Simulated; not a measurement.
# C2H8GeO: atomisation energy

How much energy holds C2H8GeO together? Wanted for C2H8GeO: an atomisation energy.

Computed with an electronic-structure code, driven from Python. Level of theory: PBE+D4/def2-SVP.

### 1 Starting point

Bond lengths: C1–O2 1.349 Å, O2–C3 1.426 Å, C3–Ge4 1.982 Å, C1–H5 1.157 Å, C1–H6 1.137 Å, C1–H7 1.126 Å, C3–H8 1.132 Å, C3–H9 1.080 Å, Ge4–H10 1.563 Å, Ge4–H11 1.599 Å, Ge4–H12 1.494 Å. Angles (14 of 19 angles, heavy atoms first): C1–O2–C3 109.2°, O2–C3–Ge4 105.9°, O2–C1–H5 112.1°, O2–C1–H6 115.3°, O2–C1–H7 112.0°, O2–C3–H8 108.6°, O2–C3–H9 109.3°, Ge4–C3–H8 105.4°, Ge4–C3–H9 110.7°, C3–Ge4–H10 106.6°, C3–Ge4–H11 106.8°, C3–Ge4–H12 112.4°, H5–C1–H6 105.2°, H5–C1–H7 106.2°.

No structure file is read: the coordinates are typed or built in the script.

### 2 Script

run_tae.py

```python
"""Energy to split C2H8GeO into its atoms."""

from collections import Counter

import dft as az


def total_energy(molecule, charge=0, unpaired=0):
    calc = molecule.calculation().basis(gaussian="def2-SVP").functional("pbe", dispersion="d4")
    if charge:
        calc = calc.charge(charge)
    if unpaired:
        calc = calc.spin("collinear", total=unpaired)
    return calc.run().report["free_energy_ev"]

GEOMETRY = """
C    -0.25540    1.90560    0.43180
O     0.24990    0.66810    0.61600
C    -0.26400   -0.20240   -0.39030
Ge    0.61890   -1.95300   -0.09710
H    -1.41050    1.91910    0.49660
H    -0.00640    2.38870   -0.56700
H     0.11120    2.63200    1.21030
H     0.10480    0.15520   -1.39950
H    -1.33360   -0.29070   -0.27260
H     0.02270   -2.93640   -1.15560
H     0.13110   -2.48380    1.33060
H     2.10810   -1.85770   -0.16930
"""

c2h8geo = az.Crystal.molecule()
for line in GEOMETRY.strip().splitlines():
    symbol, *xyz = line.split()
    c2h8geo = c2h8geo.atom(symbol, [float(v) for v in xyz])

# unpaired electrons of the ground-state atoms
unpaired = {"C": 2, "O": 2, "Ge": 2, "H": 1}
counts = Counter(site.symbol for site in c2h8geo.cartesian_sites)
atom_energy = {s: total_energy(az.Crystal.molecule().atom(s, (0, 0, 0)), 0, unpaired[s]) for s in counts}
whole = total_energy(c2h8geo, 0, 0)
for s, e in atom_energy.items():
    print(f"{s:2s} x{counts[s]}  {e:14.5f} eV")
print(f"C2H8GeO: {whole:.5f} eV")
split = sum(counts[s] * e for s, e in atom_energy.items()) - whole
print(f"atomisation energy (no zero-point term): {96.485332 * split:.1f} kJ/mol, {split / sum(counts.values()):.3f} eV an atom")
```

### 3 The input behind the calls

The package turns the script's settings into the engine's input (first run):

```yaml
crystal:
  periodic: [false, false, false]
  atoms:
    - { symbol: C, position_ang: [0.0, 0.0, 0.0] }
basis:
  gaussian:
    orbitals: def2-SVP
hamiltonian:
  xc: pbe
  dispersion: d4
magnetization:
  spin_polarized: true
  initial_magnetization: 2.0
```

### 4 Running it

Run with:

```sh
$ python run_tae.py
```

Log:

```text
C  x2     -1027.26350 eV
O  x1     -2038.53202 eV
Ge x1    -56500.11843 eV
H  x8       -13.56840 eV
C2H8GeO: -60744.45247 eV
atomisation energy (no zero-point term): 4122.6 kJ/mol, 3.561 eV an atom
```

Wall time 5.1 s (1 thread of Arm Neoverse V1, shared host); peak memory 0.21 GiB.

### 5 Inputs of later runs

The engine's inputs for some of the other runs:

Run 2, against run 1:

```diff
@@ -4 +4 @@
-    - { symbol: C, position_ang: [0.0, 0.0, 0.0] }
+    - { symbol: O, position_ang: [0.0, 0.0, 0.0] }
```

Run 3, against run 1:

```diff
@@ -4 +4 @@
-    - { symbol: C, position_ang: [0.0, 0.0, 0.0] }
+    - { symbol: Ge, position_ang: [0.0, 0.0, 0.0] }
```

Run 4, against run 1:

```diff
@@ -4 +4 @@
-    - { symbol: C, position_ang: [0.0, 0.0, 0.0] }
+    - { symbol: H, position_ang: [0.0, 0.0, 0.0] }
@@ -13 +13 @@
-  initial_magnetization: 2.0
+  initial_magnetization: 1.0
```

### 6 The runs side by side

One row for each of the 5 runs:

```tsv
run	system	unpaired or total moment	energy (eV)	<S²>	SCF cycles	CPU time (s)
1	C	2	-1027.2635	2.00	29	0.23
2	O	2	-2038.5320	2.00	39	0.33
3	Ge	2	-56500.1184	2.00	32	0.79
4	H	1	-13.5684	0.75	6	0.05
5	C2H8GeO	not set	-60744.4525	0.00	16	3.2
```

Totals carry meaning only in balanced differences at one level of theory.

### 7 Summary of results

```
                         quantity          value
atomisation energy, no zero point  4122.6 kJ/mol
                    runs compared              5
```

Zero-point motion and spin-orbit terms of the atoms are left out, and both would lower it. 4122.6 kJ/mol from the electronic energies, without the zero-point term. Caveats:
- The geometry is a force-field or estimated start, not a minimum of this method, and the basis set is short of its limit. All parts are taken at fixed geometry, without zero-point energy.
- This functional overbinds, so such energies come out a few per cent too high (LDA far more).
